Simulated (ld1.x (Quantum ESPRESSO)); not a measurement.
# A PAW potential for zinc, from input to tests, part 2 of 2

Do these settings give a usable potential? It is generated, then checked for transferability, scattering, ghosts and hardness.

ld1.x (Quantum ESPRESSO) 7.5; PBE, scalar-relativistic. Step numbers count through all parts.

**3. Testing the new file in other configurations**

Zn.test.in

```
 &input
   title='Zn', zed=30., rel=1, dft='PBE', iswitch=2,
   config='[Ar] 3d10 4s2 4p0'
 /
 &test
   file_pseudo='Zn.UPF', nconf=8,
   configts(1)='3s2 3p6 3d10 4s2 4p0',
   configts(2)='3s2 3p6 3d10 4s1 4p0',
   configts(3)='3s2 3p6 3d10 4s0 4p0',
   configts(4)='3s2 3p6 3d9 4s0 4p0',
   configts(5)='3s2 3p6 3d9 4s2 4p1',
   configts(6)='3s2 3p6 3d9 4s2 4p0',
   configts(7)='3s2 3p6 3d10 4s0 4p1',
   configts(8)='3s2 3p6 3d10 4s1.5 4p0'
 /
```

On the command line:

```bash
$ ld1.x < Zn.test.in > Zn.test.out
```

Zn.test.out, the pseudopotential blocks, each with the warnings that came before it:

```text
     ---------------------- Testing the pseudopotential ----------------------

     Zn
     scalar relativistic calculation

     atomic number is 30.00   valence charge is 20.00
     dft =SLA  PW   PBX  PBC   lsd =0 sic =0 latt =0  beta=0.20 tr2=1.0E-14
     mesh =1201 r(mesh) =  99.36527 xmin = -7.00 dx = 0.01250

     n l     nl             e AE (Ry)        e PS (Ry)    De AE-PS (Ry)
     1 0     3S   1( 2.00)       -9.49837       -9.49837       -0.00000
     2 1     3P   1( 6.00)       -6.12995       -6.12994       -0.00000
     3 2     3D   1(10.00)       -0.74529       -0.74523       -0.00006
     2 0     4S   1( 2.00)       -0.43941       -0.43940       -0.00001
     3 1     4P   1( 0.00)       -0.08200       -0.08200       -0.00000

     eps = 2.8E-15  iter =  6

     Etot =   -3592.040867 Ry,   -1796.020433 Ha,  -48872.205716 eV
     Etotps =  -549.860731 Ry,    -274.930366 Ha,   -7481.236368 eV

     Ekin =     502.499212 Ry,     251.249606 Ha,    6836.850072 eV
     Encl =   -1311.989241 Ry,    -655.994620 Ha,  -17850.522987 eV
     Ehrt =     402.655710 Ry,     201.327855 Ha,    5478.410021 eV
     Ecxc =    -143.026412 Ry,     -71.513206 Ha,   -1945.973473 eV
     (Ecc =      -0.477677 Ry,      -0.238839 Ha,      -6.499130 eV)

     ---------------------- End of pseudopotential test ----------------------

     ---------------------- Testing the pseudopotential ----------------------

     Zn
     [...]
     n l     nl             e AE (Ry)        e PS (Ry)    De AE-PS (Ry)
     1 0     3S   1( 2.00)      -10.20896      -10.20604       -0.00292
     2 1     3P   1( 6.00)       -6.84159       -6.83955       -0.00204
     3 2     3D   1(10.00)       -1.45234       -1.45288        0.00054
     2 0     4S   1( 1.00)       -1.02881       -1.02855       -0.00026
     3 1     4P   1( 0.00)       -0.57164       -0.57155       -0.00009

     eps = 7.9E-16  iter = 13

     Etot =   -3591.314101 Ry,   -1795.657050 Ha,  -48862.317563 eV
     Etotps =  -549.134004 Ry,    -274.567002 Ha,   -7471.348735 eV
     dEtot_ae =       0.726766 Ry
     dEtot_ps =       0.726728 Ry,   Delta E=       0.000038 Ry

     [...]
     ---------------------- End of pseudopotential test ----------------------

     ---------------------- Testing the pseudopotential ----------------------

     Zn
     [...]
     n l     nl             e AE (Ry)        e PS (Ry)    De AE-PS (Ry)
     1 0     3S   1( 2.00)      -11.03312      -11.02645       -0.00667  !
     2 1     3P   1( 6.00)       -7.66650       -7.66175       -0.00475
     3 2     3D   1(10.00)       -2.26787       -2.26921        0.00134
     2 0     4S   1( 0.00)       -1.69262       -1.69184       -0.00078
     3 1     4P   1( 0.00)       -1.15083       -1.15043       -0.00040

     eps = 2.5E-15  iter =  9

     Etot =   -3589.958585 Ry,   -1794.979293 Ha,  -48843.874834 eV
     Etotps =  -547.778854 Ry,    -273.889427 Ha,   -7452.910982 eV
     dEtot_ae =       2.082281 Ry
     dEtot_ps =       2.081877 Ry,   Delta E=       0.000404 Ry

     [...]
     ---------------------- End of pseudopotential test ----------------------

     Warning: n=3, l=2 expected 0 nodes, found 1
     ---------------------- Testing the pseudopotential ----------------------

     Zn
     [...]
     n l     nl             e AE (Ry)        e PS (Ry)    De AE-PS (Ry)
     1 0     3S   1( 2.00)      -12.57409      -12.58172        0.00763  !
     2 1     3P   1( 6.00)       -9.19206       -9.19769        0.00563  !
     3 2     3D   1( 9.00)       -3.72772       -3.72754       -0.00017
     2 0     4S   1( 0.00)       -2.61361       -2.61500        0.00139
     3 1     4P   1( 0.00)       -1.95828       -1.95904        0.00076

     eps = 6.7E-16  iter = 13

     Etot =   -3586.979404 Ry,   -1793.489702 Ha,  -48803.341013 eV
     Etotps =  -544.798680 Ry,    -272.399340 Ha,   -7412.363648 eV
     dEtot_ae =       5.061462 Ry
     dEtot_ps =       5.062052 Ry,   Delta E=      -0.000589 Ry

     [...]
     ---------------------- End of pseudopotential test ----------------------

     ---------------------- Testing the pseudopotential ----------------------

     Zn
     [...]
     n l     nl             e AE (Ry)        e PS (Ry)    De AE-PS (Ry)
     1 0     3S   1( 2.00)      -10.15994      -10.17462        0.01468  !
     2 1     3P   1( 6.00)       -6.77861       -6.78771        0.00910  !
     3 2     3D   1( 9.00)       -1.33743       -1.33233       -0.00510  !
     2 0     4S   1( 2.00)       -0.63629       -0.63699        0.00070
     3 1     4P   1( 1.00)       -0.19071       -0.19067       -0.00004

     eps = 9.2E-15  iter = 16

     Etot =   -3591.140966 Ry,   -1795.570483 Ha,  -48859.961944 eV
     Etotps =  -548.962817 Ry,    -274.481408 Ha,   -7469.019624 eV
     dEtot_ae =       0.899901 Ry
     dEtot_ps =       0.897914 Ry,   Delta E=       0.001986 Ry

     [...]
     ---------------------- End of pseudopotential test ----------------------

     ---------------------- Testing the pseudopotential ----------------------

     Zn
     [...]
     n l     nl             e AE (Ry)        e PS (Ry)    De AE-PS (Ry)
     1 0     3S   1( 2.00)      -10.75763      -10.77219        0.01456  !
     2 1     3P   1( 6.00)       -7.37658       -7.38566        0.00908  !
     3 2     3D   1( 9.00)       -1.93404       -1.92907       -0.00496
     2 0     4S   1( 2.00)       -1.16804       -1.16896        0.00092
     3 1     4P   1( 0.00)       -0.65977       -0.65988        0.00011

     eps = 5.1E-15  iter = 18

     Etot =   -3590.725187 Ry,   -1795.362593 Ha,  -48854.304978 eV
     Etotps =  -548.546965 Ry,    -274.273483 Ha,   -7463.361672 eV
     dEtot_ae =       1.315680 Ry
     dEtot_ps =       1.313766 Ry,   Delta E=       0.001914 Ry

     [...]
     ---------------------- End of pseudopotential test ----------------------

     ---------------------- Testing the pseudopotential ----------------------

     Zn
     [...]
     n l     nl             e AE (Ry)        e PS (Ry)    De AE-PS (Ry)
     1 0     3S   1( 2.00)      -10.34465      -10.33971       -0.00494
     2 1     3P   1( 6.00)       -6.97744       -6.97396       -0.00348
     3 2     3D   1(10.00)       -1.58374       -1.58476        0.00102
     2 0     4S   1( 0.00)       -1.11084       -1.11038       -0.00046
     3 1     4P   1( 1.00)       -0.63824       -0.63807       -0.00017

     eps = 8.8E-15  iter = 15

     Etot =   -3590.849298 Ry,   -1795.424649 Ha,  -48855.993599 eV
     Etotps =  -548.669398 Ry,    -274.334699 Ha,   -7465.027449 eV
     dEtot_ae =       1.191569 Ry
     dEtot_ps =       1.191334 Ry,   Delta E=       0.000235 Ry

     [...]
     ---------------------- End of pseudopotential test ----------------------

     ---------------------- Testing the pseudopotential ----------------------

     Zn
     [...]
     n l     nl             e AE (Ry)        e PS (Ry)    De AE-PS (Ry)
     1 0     3S   1( 2.00)       -9.83764       -9.83633       -0.00131
     2 1     3P   1( 6.00)       -6.46974       -6.46883       -0.00091
     3 2     3D   1(10.00)       -1.08333       -1.08355        0.00021
     2 0     4S   1( 1.50)       -0.72323       -0.72313       -0.00010
     3 1     4P   1( 0.00)       -0.31180       -0.31177       -0.00003

     eps = 1.2E-15  iter = 13

     Etot =   -3591.751244 Ry,   -1795.875622 Ha,  -48868.265197 eV
     Etotps =  -549.571102 Ry,    -274.785551 Ha,   -7477.295770 eV
     dEtot_ae =       0.289623 Ry
     dEtot_ps =       0.289629 Ry,   Delta E=      -0.000006 Ry

     [...]
     ---------------------- End of pseudopotential test ----------------------
```

Energies count from the reference configuration 3s2 3p6 3d10 4s2 4p0; the error is all-electron less pseudo. A star marks tests that logged a warning.

| valence configuration | charge | ΔE all-electron (eV) | error AE − PS (meV) |
| --- | --- | --- | --- |
| 3s2 3p6 3d10 4s1 4p0 | +1 | 9.888 | +0.5 |
| 3s2 3p6 3d10 4s0 4p0 | +2 | 28.331 | +5.5 |
| 3s2 3p6 3d9 4s0 4p0 * | +3 | 68.865 | -8.0 |
| 3s2 3p6 3d9 4s2 4p1 | 0 | 12.244 | +27 |
| 3s2 3p6 3d9 4s2 4p0 | +1 | 17.901 | +26 |
| 3s2 3p6 3d10 4s0 4p1 | +1 | 16.212 | +3.2 |
| 3s2 3p6 3d10 4s1.5 4p0 | +0.5 | 3.941 | -0.1 |

**4. Scattering by logarithmic derivatives**

Taken from the files of the generation run. The phase is arctan(r·u′/u) with u = r·R, unwrapped, with energies in Ry. A pole is an energy at which the radial function vanishes at the test radius. The pseudo phase is shifted by a multiple of π to meet the all-electron one at the reference energy. Levels narrower than the energy grid can be missing from the poles. The last column is the largest difference on the grid between −1 and +1 Ry.

| channel | radius (bohr) | reference (Ry) | poles AE | poles PS | window around the reference with phases within 0.05 rad (Ry) | largest difference near zero (rad) |
| --- | --- | --- | --- | --- | --- | --- |
| s | 1.74 | -0.44 | -9.43 | -9.43 | the whole range | 0.000 |
| p | 1.74 | -0.08 | -6.00 | -6.00 | the whole range | 0.000 |
| d | 1.74 | -0.75 | -0.30 | -0.30 | below 3.8 | 0.000 |

Phases (rad) along the scan:

| E (Ry) | s AE | s PS | p AE | p PS |
| --- | --- | --- | --- | --- |
| -11.00 | 1.368 | 1.368 | 1.386 | 1.386 |
| -10.52 | 1.355 | 1.355 | 1.380 | 1.380 |
| -10.04 | 1.322 | 1.322 | 1.375 | 1.375 |
| -9.56 | -0.209 | -0.210 | 1.368 | 1.368 |
| -9.08 | -1.722 | -1.722 | 1.360 | 1.360 |
| -8.60 | -1.756 | -1.756 | 1.351 | 1.351 |
| -8.12 | -1.772 | -1.772 | 1.339 | 1.339 |
| -7.64 | -1.785 | -1.785 | 1.322 | 1.322 |
| -7.16 | -1.797 | -1.797 | 1.294 | 1.294 |
| -6.68 | -1.808 | -1.808 | 1.219 | 1.219 |
| -6.20 | -1.821 | -1.821 | -0.849 | -0.850 |
| -5.72 | -1.835 | -1.835 | -1.702 | -1.701 |
| -5.24 | -1.851 | -1.851 | -1.764 | -1.764 |
| -4.76 | -1.869 | -1.869 | -1.794 | -1.794 |
| -4.28 | -1.890 | -1.890 | -1.817 | -1.817 |
| -3.80 | -1.916 | -1.916 | -1.839 | -1.839 |
| -3.32 | -1.947 | -1.947 | -1.861 | -1.861 |
| -2.84 | -1.986 | -1.986 | -1.886 | -1.886 |
| -2.36 | -2.037 | -2.037 | -1.914 | -1.914 |
| -1.88 | -2.106 | -2.106 | -1.948 | -1.948 |
| -1.40 | -2.204 | -2.204 | -1.991 | -1.991 |
| -0.92 | -2.351 | -2.351 | -2.047 | -2.046 |
| -0.44 | -2.583 | -2.583 | -2.121 | -2.121 |
| 0.04 | -2.947 | -2.947 | -2.228 | -2.228 |
| 0.52 | -3.417 | -3.417 | -2.388 | -2.388 |
| 1.00 | -3.833 | -3.833 | -2.639 | -2.639 |
| 1.48 | -4.112 | -4.112 | -3.019 | -3.019 |
| 1.96 | -4.287 | -4.287 | -3.480 | -3.480 |
| 2.44 | -4.402 | -4.402 | -3.868 | -3.868 |
| 2.92 | -4.481 | -4.482 | -4.125 | -4.125 |
| 3.40 | -4.540 | -4.540 | -4.289 | -4.289 |
| 3.88 | -4.585 | -4.585 | -4.399 | -4.399 |
| 4.36 | -4.621 | -4.621 | -4.476 | -4.476 |
| 4.84 | -4.651 | -4.651 | -4.533 | -4.533 |

**5. Cutoff and ghost test in a Bessel basis**

A separate test, outside the generator: the pseudo-atom's Hamiltonian at the reference potential is diagonalised in spherical Bessel functions j_l(qr) that vanish at 20 bohr, with q² up to the cutoff.

All-electron valence levels (Ry): 3s -9.4984, 4s -0.4394, 3p -6.1300, 4p -0.0820, 3d -0.7453. The lowest levels of each channel (Ry) by cutoff; the last column sums, over occupied levels, occupation times the distance from the level at 400 Ry. A positive value at high cutoff is not a bound level.

| cutoff (Ry) | s #1 | s #2 | p #1 | p #2 | d #1 | f #1 | Σ f·Δε (mRy) |
| --- | --- | --- | --- | --- | --- | --- | --- |
| 8 | -6.7414 | -0.2484 | -1.2297 | 0.0057 | 0.0649 | 0.1145 | 43400.8 |
| 25 | -9.1833 | -0.4064 | -3.9666 | -0.0391 | -0.6450 | 0.1145 | 14680.0 |
| 50 | -9.4903 | -0.4363 | -5.5149 | -0.0685 | -0.7447 | 0.1145 | 3719.2 |
| 100 | -9.4981 | -0.4394 | -6.0873 | -0.0812 | -0.7453 | 0.1145 | 257.8 |
| 160 | -9.4984 | -0.4394 | -6.1285 | -0.0820 | -0.7453 | 0.1145 | 9.7 |
| 180 | -9.4984 | -0.4394 | -6.1294 | -0.0820 | -0.7453 | 0.1145 | 4.4 |
| 300 | -9.4985 | -0.4394 | -6.1299 | -0.0820 | -0.7453 | 0.1145 | 0.9 |
| 400 | -9.4985 | -0.4394 | -6.1301 | -0.0820 | -0.7453 | 0.1145 | 0.0 |

The sum stays within 10 mRy from 160 Ry and within 1 mRy from 300 Ry. The sum leaves out empty levels, which can need more. Ghost test: no level below the all-electron spectrum of its channel (s, p, d, f tested).

**6. Outcome**

What follows sums up all 2 parts.

| quantity | value |
| --- | --- |
| cutoffs for 10 and 1 mRy, occupied levels | 160 Ry and 300 Ry |
| bound ghosts | none found |
| largest test error (AE − PS) | +27 meV, for 3s2 3p6 3d9 4s2 4p1 |
| largest phase difference near zero energy, channels read | 0.000 rad |
| lowest eigenvalue of the overlap (Bessel basis) | 0.215 (s) |

The worst unpolarised test, 3s2 3p6 3d9 4s2 4p1, is off by 27 meV on 12.2 eV; by total energies transferability rates as fair. It counts as very hard, with 160 Ry needed at the looser tolerance. The slowest occupied level is 3p: taken alone it needs 180 Ry to come within 1 mRy, against 70 Ry for 4s. It is free of bound ghosts as far as tested. Near zero energy the phases of the channels with partial waves agree within 0.001 rad. All of this concerns the isolated atom, not yet a solid.

The run behind this took 3 s of wall time on one thread of Intel Xeon Platinum 8488C. The machine was shared with other jobs, which can slow a run.
